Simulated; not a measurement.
# interstitial B in Ru: molecular dynamics

The plan is to see whether the interstitial stays in its void or moves on. The start is relaxed first. Runs: 300 steps of 1 fs under a Nosé-Hoover thermostat at 1500 K; 200 steps of 10 fs at constant energy, with velocities drawn for 2100 K. The host cell (hcp) has 12 atoms; the extra atom is the last.

Program: an electronic-structure code. Level of theory: DFT PBE+D3(BJ), plane waves, PAW, scalar-relativistic, no spin polarisation. These are calculated values, not measurements.

## 1. The starting structure

The cell holds 13 atoms (BRu12): a = 5.400 Å, b = 8.100 Å, c = 4.277 Å, α = 90.00°, β = 90.00°, γ = 120.00°.

As a file:

```
Ru B
1.0
     5.40000    0.00000    0.00000
    -4.05000    7.01481    0.00000
     0.00000    0.00000    4.27680
Ru B
12 1
Direct
  0.00000 0.00000 0.00000
  0.16667 0.22222 0.50000
  0.00000 0.33333 0.00000
  0.16667 0.55556 0.50000
  0.00000 0.66667 0.00000
  0.16667 0.88889 0.50000
  0.50000 0.00000 0.00000
  0.66667 0.22222 0.50000
  0.50000 0.33333 0.00000
  0.66667 0.55556 0.50000
  0.50000 0.66667 0.00000
  0.66667 0.88889 0.50000
  0.33074 0.43878 0.26369
```

## 2. Relaxing the start

File input.yaml:

```yaml
accuracy: low
crystal:
  lattice:
    - [5.4, 0.0, 0.0]
    - [-4.05, 7.014806, 0.0]
    - [0.0, 0.0, 4.2768]
  atoms:
    - { symbol: Ru, position: [0.0, 0.0, 0.0] }
    - { symbol: Ru, position: [0.1666667, 0.2222222, 0.5] }
    - { symbol: Ru, position: [0.0, 0.3333333, 0.0] }
    - { symbol: Ru, position: [0.1666667, 0.5555556, 0.5] }
    - { symbol: Ru, position: [0.0, 0.6666667, 0.0] }
    - { symbol: Ru, position: [0.1666667, 0.8888889, 0.5] }
    - { symbol: Ru, position: [0.5, 0.0, 0.0] }
    - { symbol: Ru, position: [0.6666667, 0.2222222, 0.5] }
    - { symbol: Ru, position: [0.5, 0.3333333, 0.0] }
    - { symbol: Ru, position: [0.6666667, 0.5555556, 0.5] }
    - { symbol: Ru, position: [0.5, 0.6666667, 0.0] }
    - { symbol: Ru, position: [0.6666667, 0.8888889, 0.5] }
    - { symbol: B, position: [0.3307378, 0.4387845, 0.2636919] }
basis:
  ecutwfc: 420.0
kpoints:
  mp_grid: { grid: [2, 2, 3] }
hamiltonian:
  xc: pbe
  dispersion: d3bj
scf:
  occupations: { method: fermi_dirac, width: 0.1 }
  lower_state_search: "off"
relax:
  f_tol: 0.08
  max_steps: 25
  adjacent_minimum: "off"
```

Run with:

```
> dft run input.yaml --threads 2 --pin off --max-ram 5120MiB --backend cpu --events-out ev --progress --plain --runs-dir out
```

Output (excerpt; [...] marks lines left out):

```text
Warning: RAYON_NUM_THREADS=2 ignored (pool sized by the plan → 2); use --threads N
[...]
Pseudopotentials: kind: paw
Pseudopotential: Ru, paw, valence charge 16, recommended cutoff 420 eV (normal), Ru.paw
Pseudopotential: B, paw, valence charge 3, recommended cutoff 420 eV (normal), B.paw
Functional definition: PBE
[...]
Crystal: 13 atoms, lattice volume = 162.005 Å³
Basis set: ecut = 420 eV, 3153 PW (Γ), exchange–correlation on 80×120×60 points (8 copies of the dense FFT grid, shifted against one another)
Bands: 117, of which v1, the nominal top of the filled ones, is band 98 counted from 1 (97 counted from 0)
Symmetry: 1 space group operations
Space group: P1 (ITA 1), of the structure as read, at distance tolerance 5.5e-5 Å
[...]
relax step   1: F+E_penalty+E_count = -70705.55191192 eV  Δ(F+E_penalty+E_count) = +0.000e0 eV  max|allowed force component| = 5.100e0 eV/Å  Δτ_max = 0.0000 Å  (6 SCF iters, dr2 threshold 1.00e-4 eV, accepted)
[...]
relax step   2: F+E_penalty+E_count = -70706.98915049 eV  Δ(F+E_penalty+E_count) = -1.437e0 eV  max|allowed force component| = 1.040e0 eV/Å  Δτ_max = 0.1087 Å  (6 SCF iters, dr2 threshold 1.00e-4 eV, accepted)
[...]
relax step   3: F+E_penalty+E_count = -70707.07346915 eV  Δ(F+E_penalty+E_count) = -8.432e-2 eV  max|allowed force component| = 4.549e-1 eV/Å  Δτ_max = 0.0327 Å  (6 SCF iters, dr2 threshold 6.76e-5 eV, accepted)
[...]
SCF iter   6: F=-70707.071487 eV  HF=-70707.071487 eV  |F-HF|=1.72e-8  |Δ(HF+E_count)|=   1.11e-7  Δρ=5.50e-6  dr2=3.53e-8  ethr=4.19e-10  ⟨swp⟩=2.0  Hψ=2858  notcnv=0
[...]
```

## 3. More of the same log: start relaxed

The log, continued:

```text
relax step   4: F+E_penalty+E_count = -70707.07148676 eV  Δ(F+E_penalty+E_count) = +1.982e-3 eV  max|allowed force component| = 2.960e-1 eV/Å  Δτ_max = 0.0251 Å  (6 SCF iters, dr2 threshold 1.29e-5 eV, rejected (line search))
SCF iter   1: F=—  HF=-70707.083703 eV  |F-HF|=—  |Δ(HF+E_count)|=         —  Δρ=2.76e-3  dr2=8.93e-3  ethr=5.98e-5  ⟨swp⟩=2.1  Hψ=1693  notcnv=0  defer=4
preconditioner: auto → Kerker (q_TF=auto, 2.814 Å⁻¹)  [metal: Δε(μ)=0.070 eV  Ē_g=5.383 eV  σ=0.100 eV  W_gap=0.17  n_scr=64 (ndim 8)  ℏωp=29.0 eV  f_vac=0.000  D(μ)=10.05/eV (n_scr^D=100)]
SCF iter   2: F=—  HF=-70707.082412 eV  |F-HF|=—  |Δ(HF+E_count)|=   1.29e-3  Δρ=1.61e-3  dr2=3.12e-3  ethr=4.58e-6  ⟨swp⟩=1.0  Hψ=1080  notcnv=0  defer=4
SCF iter   3: F=—  HF=-70707.081756 eV  |F-HF|=—  |Δ(HF+E_count)|=   6.55e-4  Δρ=2.43e-4  dr2=5.34e-5  ethr=1.60e-6  ⟨swp⟩=2.0  Hψ=1328  notcnv=0  defer=4
SCF iter   4: F=—  HF=-70707.081957 eV  |F-HF|=—  |Δ(HF+E_count)|=   2.01e-4  Δρ=4.21e-5  dr2=3.42e-6  ethr=2.74e-8  ⟨swp⟩=2.5  Hψ=1551  notcnv=0  defer=4
SCF iter   5: F=—  HF=-70707.081957 eV  |F-HF|=—  |Δ(HF+E_count)|=   1.12e-7  Δρ=1.44e-5  dr2=6.79e-7  ethr=1.76e-9  ⟨swp⟩=1.5  Hψ=1222  notcnv=0  defer=4
SCF iter   6: F=-70707.081957 eV  HF=-70707.081957 eV  |F-HF|=1.84e-8  |Δ(HF+E_count)|=   9.48e-8  Δρ=4.73e-6  dr2=3.21e-8  ethr=5.13e-11  ⟨swp⟩=3.0  Hψ=3660  notcnv=0
SCF 5 converged in 6 iterations: F = -70707.081957 eV  dr2 = 3.21e-8
relax step   5: F+E_penalty+E_count = -70707.08195727 eV  Δ(F+E_penalty+E_count) = -8.488e-3 eV  max|allowed force component| = 2.454e-1 eV/Å  Δτ_max = 0.0122 Å  (6 SCF iters, accepted)
SCF iter   1: F=—  HF=-70707.089967 eV  |F-HF|=—  |Δ(HF+E_count)|=         —  Δρ=2.35e-3  dr2=1.25e-2  ethr=2.86e-5  ⟨swp⟩=2.5  Hψ=1710  notcnv=0  defer=4
preconditioner: auto → Kerker (q_TF=auto, 2.814 Å⁻¹)  [metal: Δε(μ)=0.064 eV  Ē_g=5.384 eV  σ=0.100 eV  W_gap=0.16  n_scr=64 (ndim 8)  ℏωp=29.0 eV  f_vac=0.000  D(μ)=10.06/eV (n_scr^D=100)]
SCF iter   2: F=—  HF=-70707.088506 eV  |F-HF|=—  |Δ(HF+E_count)|=   1.46e-3  Δρ=1.36e-3  dr2=4.42e-3  ethr=6.43e-6  ⟨swp⟩=1.0  Hψ=1080  notcnv=0  defer=4
SCF iter   3: F=—  HF=-70707.087804 eV  |F-HF|=—  |Δ(HF+E_count)|=   7.02e-4  Δρ=1.90e-4  dr2=4.76e-5  ethr=2.26e-6  ⟨swp⟩=2.0  Hψ=1313  notcnv=0  defer=4
iter 4 did not close the SCF: its close was put off for the readings that it lacked (scf_convergence_deferred on its scf_iter line)
SCF iter   4: F=-70707.087795 eV  HF=-70707.087797 eV  |F-HF|=1.97e-6  |Δ(HF+E_count)|=   7.33e-6  Δρ=3.54e-5  dr2=3.09e-6  ethr=2.44e-8  ⟨swp⟩=2.0  Hψ=1304  notcnv=0  defer=4
iter 5 did not close the SCF: its close was put off for the readings that it lacked (scf_convergence_deferred on its scf_iter line)
SCF iter   5: F=-70707.087796 eV  HF=-70707.087797 eV  |F-HF|=2.87e-7  |Δ(HF+E_count)|=   9.20e-8  Δρ=1.40e-5  dr2=4.14e-7  ethr=1.58e-9  ⟨swp⟩=2.1  Hψ=1517  notcnv=0  defer=4
SCF iter   6: F=-70707.087797 eV  HF=-70707.087797 eV  |F-HF|=4.00e-9  |Δ(HF+E_count)|=   6.60e-8  Δρ=3.77e-6  dr2=1.24e-8  ethr=2.12e-10  ⟨swp⟩=1.8  Hψ=2543  notcnv=0
SCF 6 converged in 6 iterations: F = -70707.087797 eV  dr2 = 1.24e-8
relax step   6: F+E_penalty+E_count = -70707.08779651 eV  Δ(F+E_penalty+E_count) = -5.839e-3 eV  max|allowed force component| = 2.329e-2 eV/Å  Δτ_max = 0.0276 Å  (6 SCF iters, dr2 threshold 1.15e-5 eV, accepted)
iter 1 solved again at ethr=6.46e-12 eV; its pass at ethr=3.10e-3 eV (dr2=1.26e-8 eV) is discarded
SCF iter   1: F=—  HF=-70707.087827 eV  |F-HF|=—  |Δ(HF+E_count)|=         —  Δρ=3.85e-6  dr2=1.26e-8  ethr=6.46e-12  ⟨swp⟩=1.0  Hψ=2224  notcnv=0  defer=4
iter 2 did not close the SCF: its close was put off for the readings that it lacked (scf_convergence_deferred on its scf_iter line)
SCF iter   2: F=-70707.087797 eV  HF=-70707.087797 eV  |F-HF|=2.59e-9  |Δ(HF+E_count)|=   3.07e-5  Δρ=2.14e-6  dr2=5.15e-9  ethr=6.45e-12  ⟨swp⟩=2.1  Hψ=1737  notcnv=0  defer=4
iter 3 did not close the SCF: its close was put off for the readings that it lacked (scf_convergence_deferred on its scf_iter line)
SCF iter   3: F=-70707.087797 eV  HF=-70707.087797 eV  |F-HF|=2.62e-10  |Δ(HF+E_count)|=  6.98e-10  Δρ=4.98e-7  dr2=4.38e-10  ethr=2.64e-12  ⟨swp⟩=2.4  Hψ=1486  notcnv=0  defer=4
iter 4 did not close the SCF: its close was put off for the readings that it lacked (scf_convergence_deferred on its scf_iter line)
SCF iter   4: F=-70707.087797 eV  HF=-70707.087797 eV  |F-HF|=8.73e-11  |Δ(HF+E_count)|=    0.00e0  Δρ=1.80e-7  dr2=1.03e-10  ethr=1.00e-12  ⟨swp⟩=1.0  Hψ=932  notcnv=0  defer=4
iter 5 did not close the SCF: its close was put off for the readings that it lacked (scf_convergence_deferred on its scf_iter line)
SCF iter   5: F=-70707.087797 eV  HF=-70707.087797 eV  |F-HF|=1.46e-11  |Δ(HF+E_count)|=  2.91e-11  Δρ=4.91e-8  dr2=2.54e-12  ethr=1.00e-12  ⟨swp⟩=1.0  Hψ=932  notcnv=0  defer=4
SCF iter   6: F=-70707.087797 eV  HF=-70707.087797 eV  |F-HF|=0.00e0  |Δ(HF+E_count)|=  1.46e-11  Δρ=8.45e-9  dr2=1.12e-13  ethr=1.00e-12  ⟨swp⟩=1.0  Hψ=1900  notcnv=0
SCF 7 converged in 6 iterations: F = -70707.087797 eV  dr2 = 1.12e-13
relax step   7: F+E_penalty+E_count = -70707.08779651 eV  Δ(F+E_penalty+E_count) = -3.696e-9 eV  max|allowed force component| = 2.327e-2 eV/Å  Δτ_max = 0.0000 Å  (6 SCF iters, accepted)
SCF converged after 6 iterations
Free energy (F): -70707.087797 eV
Harris-Foulkes:  -70707.087797 eV  (|F-HF|=0.00e0)
Internal energy: -70706.753340 eV  (E = F + TS)
E sigma→0 (E₀):  -70706.920568 eV
Entropy (-TS):   -0.334457 eV (-25.727 meV/atom)
Fermi energy:    24.342024 eV
--- Per-component energies (eV) ---
  E_band       = -456.082629
  E_kinetic    = 6256.865917
  E_local      = -14912.680549  (includes V_loc(G=0)·N_el)
  E_nonlocal   = 4135.513573
  E_hartree    = 4829.145056
  E_xc         = -2331.777830
  E_vxc        = -2926.529622  (∫ρ·V_xc dr)
  E_paw        = -41611.071245  (= ΣΔE_a)
  E_vpaw       = -2667.539821  (= ΣTr[D̂ρ^β])
  E_aug_tail   = -0.002249  (compensation charges beyond the density's cutoff)
  E_ewald      = -27064.656384
  E_disp       = -8.089628  (pairwise vdW)
  E_smearing   = -0.334457  (= −TS)
  E_closure    = -0.000000  (closes the sum)
  Σ components = -70707.087797   (vs F -70707.087797, Δ=0.00e0)
--- Forces (eV/Å), atoms counted from 1 ---
  atom   1  Ru     0.00256706    -0.02327118     0.00626443
  atom   2  Ru    -0.00431006    -0.01385588     0.00394165
  atom   3  Ru     0.00862871    -0.00221021     0.00974899
  atom   4  Ru     0.01911952     0.00738373    -0.00621812
  atom   5  Ru    -0.00958733    -0.01076320     0.00746791
  atom   6  Ru     0.00044898     0.00615234    -0.01060945
  atom   7  Ru    -0.00392299    -0.01276249     0.01990951
  atom   8  Ru    -0.00874673     0.02058817    -0.01029898
  atom   9  Ru     0.00008471    -0.00353630     0.00648834
  atom  10  Ru    -0.00971489     0.00097907    -0.01004097
  atom  11  Ru     0.00186823     0.01338336     0.00455094
  atom  12  Ru     0.00550306     0.01818590    -0.01795782
  atom  13  B     -0.00193813    -0.00027334    -0.00324637
  max |Σ_I F_I| component: 1.43e-7 eV/Å
--- Relaxed structure (7 steps of the walk, 6 accepted, 0 SCFs on fresh bases) ---
  F+E_penalty+E_count = -70707.08779651 eV   max|allowed force component| = 2.327e-2 eV/Å
  atoms:
    - { symbol: Ru, position: [-0.002142460834940787, -0.005106616836099168, 0.007829313176953725] }
    - { symbol: Ru, position: [0.15474460621673758, 0.2073057303059712, 0.5138049798007002] }
    - { symbol: Ru, position: [-0.02094014463393551, 0.32595604249105375, -0.010444260465386681] }
    - { symbol: Ru, position: [0.15403946995927253, 0.5596405817706078, 0.5156195983626409] }
    - { symbol: Ru, position: [0.008357582249539586, 0.6746037155722338, 0.009602832697713169] }
    - { symbol: Ru, position: [0.16866542645598775, 0.8891914669437229, 0.49951095475501966] }
    - { symbol: Ru, position: [0.49774676971563064, -0.0011047654208951074, 0.0024045382051627816] }
    - { symbol: Ru, position: [0.6580928588893035, 0.21336377292568676, 0.49252276220889313] }
    - { symbol: Ru, position: [0.5119553296167614, 0.328310161897447, -0.013542175804088216] }
    - { symbol: Ru, position: [0.6872661843909276, 0.5621454763151369, 0.5126002601379209] }
    - { symbol: Ru, position: [0.5114557409484368, 0.6806626950294737, -0.011789317736679662] }
    - { symbol: Ru, position: [0.6683144888333943, 0.8931185122313824, 0.49438717807398364] }
    - { symbol: B, position: [0.3331821481928842, 0.444031126774278, 0.2511852365871663] }
```

It took 21 s on 2 threads of Intel Xeon Platinum 8488C (Sapphire Rapids), shared host; peak memory 0.6 GiB.

The steps of the relaxation:

```
step  energy from step 1 (eV/cell)  largest force component (eV/Å)
   1                        0.0000                          5.0997
   2                       -1.4372                          1.0402
   3                       -1.5216                          0.4549
  4x                       -1.5196                          0.2960
   5                       -1.5300                          0.2454
   6                       -1.5359                          0.0233
   7                       -1.5359                          0.0233
```

Step 1 is the start. Step 7 solves the same geometry again. 1 step was tried and not accepted (marked x).

Largest move: Ru2, 0.12 Å.

## 4. Run 1

300 steps of 1 fs under a Nosé-Hoover thermostat at 1500 K, from the relaxed start.

File input.yaml:

```yaml
accuracy: low
crystal:
  lattice:
    - [5.4, 0.0, 0.0]
    - [-4.05, 7.014806, 0.0]
    - [0.0, 0.0, 4.2768]
  atoms:
    - { symbol: Ru, position: [-0.00214246, -0.00510662, 0.00782931] }
    - { symbol: Ru, position: [0.15474461, 0.20730573, 0.51380498] }
    - { symbol: Ru, position: [-0.02094014, 0.32595604, -0.01044426] }
    - { symbol: Ru, position: [0.15403947, 0.55964058, 0.5156196] }
    - { symbol: Ru, position: [0.00835758, 0.67460372, 0.00960283] }
    - { symbol: Ru, position: [0.16866543, 0.88919147, 0.49951095] }
    - { symbol: Ru, position: [0.49774677, -0.00110477, 0.00240454] }
    - { symbol: Ru, position: [0.65809286, 0.21336377, 0.49252276] }
    - { symbol: Ru, position: [0.51195533, 0.32831016, -0.01354218] }
    - { symbol: Ru, position: [0.68726618, 0.56214548, 0.51260026] }
    - { symbol: Ru, position: [0.51145574, 0.6806627, -0.01178932] }
    - { symbol: Ru, position: [0.66831449, 0.89311851, 0.49438718] }
    - { symbol: B, position: [0.33318215, 0.44403113, 0.25118524] }
basis:
  ecutwfc: 420.0
kpoints:
  mp_grid: { grid: [2, 2, 3] }
hamiltonian:
  xc: pbe
  dispersion: d3bj
scf:
  occupations: { method: fermi_dirac, width: 0.1 }
  lower_state_search: "off"
md:
  timestep: 1
  n_steps: 300
  ensemble: nvt_nose_hoover
  temperature: 1500.0
  initial_velocities: maxwell_boltzmann
  seed: 706382
  nose_hoover: { tau: 100.0, chain_length: 3 }
```

Run with:

```
> dft run input.yaml --threads 2 --pin off --max-ram 5120MiB --backend cpu --events-out ev --progress --plain --runs-dir out
```

Output (excerpt; [...] marks lines left out):

```text
Warning: md: disabling space-group detection — thermal motion breaks the input geometry's symmetry, so no spatial operation reduces the k-mesh or symmetrises the density; time reversal is kept, so that k and −k are solved as one point where they differ and the mesh holds both, and exact [...]
Warning: RAYON_NUM_THREADS=2 ignored (pool sized by the plan → 2); use --threads N
[...]
[... 3 set-up lines as earlier in the session ...]
[...]
md step    20: t =    20.00 fs  T =   807.8 K  F+E_penalty+E_count = -70706.00627620 eV  E_kin = 1.253061 eV  conserved = -70704.76056226 eV  (6 SCF iters, 7 dispersion substeps)
[...]
md step    30: t =    30.00 fs  T =   363.0 K  F+E_penalty+E_count = -70705.30351071 eV  E_kin = 0.562992 eV  conserved = -70704.75982801 eV  (6 SCF iters, 7 dispersion substeps)
[...]
md step    38: t =    38.00 fs  T =   305.0 K  F+E_penalty+E_count = -70705.20376955 eV  E_kin = 0.473086 eV  conserved = -70704.76004141 eV  (2 SCF iters, 7 dispersion substeps)
md step    39: t =    39.00 fs  T =   324.7 K  F+E_penalty+E_count = -70705.23269866 eV  E_kin = 0.503599 eV  conserved = -70704.76017758 eV  (3 SCF iters, 7 dispersion substeps)
```

## 5. The log goes on: dynamics from the start

Output, continued (excerpt; [...] marks lines left out):

```text
md step    40: t =    40.00 fs  T =   346.7 K  F+E_penalty+E_count = -70705.26512209 eV  E_kin = 0.537814 eV  conserved = -70704.76030693 eV  (6 SCF iters, 7 dispersion substeps)
[...]
md step    58: t =    58.00 fs  T =   716.3 K  F+E_penalty+E_count = -70705.76236987 eV  E_kin = 1.111127 eV  conserved = -70704.76037905 eV  (2 SCF iters, 7 dispersion substeps)
[...]
  atom   4  Ru    -0.55154884    -0.12293468    -0.41283694
  atom   5  Ru     1.41515242     1.94846929     0.73433592
  atom   6  Ru     0.71645662    -0.21788296     1.49057314
  atom   7  Ru    -2.54526061     2.49741919     0.02306152
  atom   8  Ru    -0.44230792    -1.66833664     2.52101098
[...]
--- MD trajectory: 300 steps, t = 0.0 → 300.0 fs ---
  final state: T = 1137.4 K   F+E_penalty+E_count = -70704.34457590 eV   E_kin = 1.764281 eV
  conserved energy: peak-to-peak 2.042e-3 eV (1.571e-4 eV/atom) over 300.0 fs
```

Run time: 11 min. Hardware: 2 threads of Intel Xeon Platinum 8488C (Sapphire Rapids), shared host; peak memory 0.69 GiB.

## 6. What the atoms did

The trajectory, every 12 steps (energies from step 0); msd is the mean square displacement from the start, the centre of mass held:

```
time (fs)  T (K)  potential energy change (meV/atom)  conserved energy change (meV/atom)  msd B (Å²)  msd Ru (Å²)
      0.0   1500                                 0.0                                0.00       0.000        0.000
     12.0   1113                                46.4                                0.07       0.028        0.005
     24.0    634                               104.3                                0.05       0.014        0.015
     36.0    278                               147.9                                0.10       0.016        0.023
     48.0    498                               124.0                                0.05       0.038        0.025
     60.0    779                                95.6                                0.04       0.041        0.024
     72.0    836                                97.5                                0.07       0.026        0.022
     84.0    757                               115.6                                0.06       0.024        0.021
     96.0    719                               128.4                                0.11       0.018        0.017
    108.0   1134                                88.6                                0.06       0.003        0.012
    120.0   1407                                67.7                                0.07       0.032        0.008
    132.0   1414                                76.8                                0.06       0.016        0.011
    144.0   1050                               126.9                                0.11       0.011        0.018
    156.0    931                               145.9                                0.09       0.024        0.026
    168.0    947                               148.8                                0.09       0.044        0.031
    180.0    975                               150.8                                0.07       0.036        0.035
    192.0    839                               172.5                                0.10       0.040        0.037
    204.0    817                               180.6                                0.13       0.052        0.035
    216.0   1164                               146.6                                0.07       0.036        0.029
    228.0   1470                               119.8                                0.07       0.010        0.022
    240.0   1453                               132.7                                0.13       0.015        0.018
    252.0   1571                               128.1                                0.06       0.009        0.017
    264.0   1525                               142.9                                0.15       0.053        0.019
    276.0   1652                               136.3                                0.06       0.049        0.024
    288.0   1346                               180.1                                0.12       0.030        0.032
    300.0   1137                               211.0                                0.13       0.002        0.038
```

time (fs), T (K) and a bar:
```
      0.0       1500 ##########################
     13.0       1072 #################
     26.0        538 #####
     39.0        325 
     52.0        556 #####
     65.0        881 ############
     78.0        783 ##########
     91.0        703 ########
    104.0        965 ##############
    117.0       1373 #######################
    130.0       1436 #########################
    143.0       1081 #################
    157.0        934 ##############
    170.0        950 ##############
    183.0        957 ##############
    196.0        793 ##########
    209.0        966 ##############
    222.0       1264 #####################
    235.0       1571 ############################
    248.0       1482 ##########################
    261.0       1531 ###########################
    274.0       1670 ##############################
    287.0       1365 #######################
    300.0       1137 ##################
```

Maxima of the velocity power spectrum (cm⁻¹, relative height; resolution about 220 cm⁻¹): 190 (100).

(Part 1 of 4 ends here.)
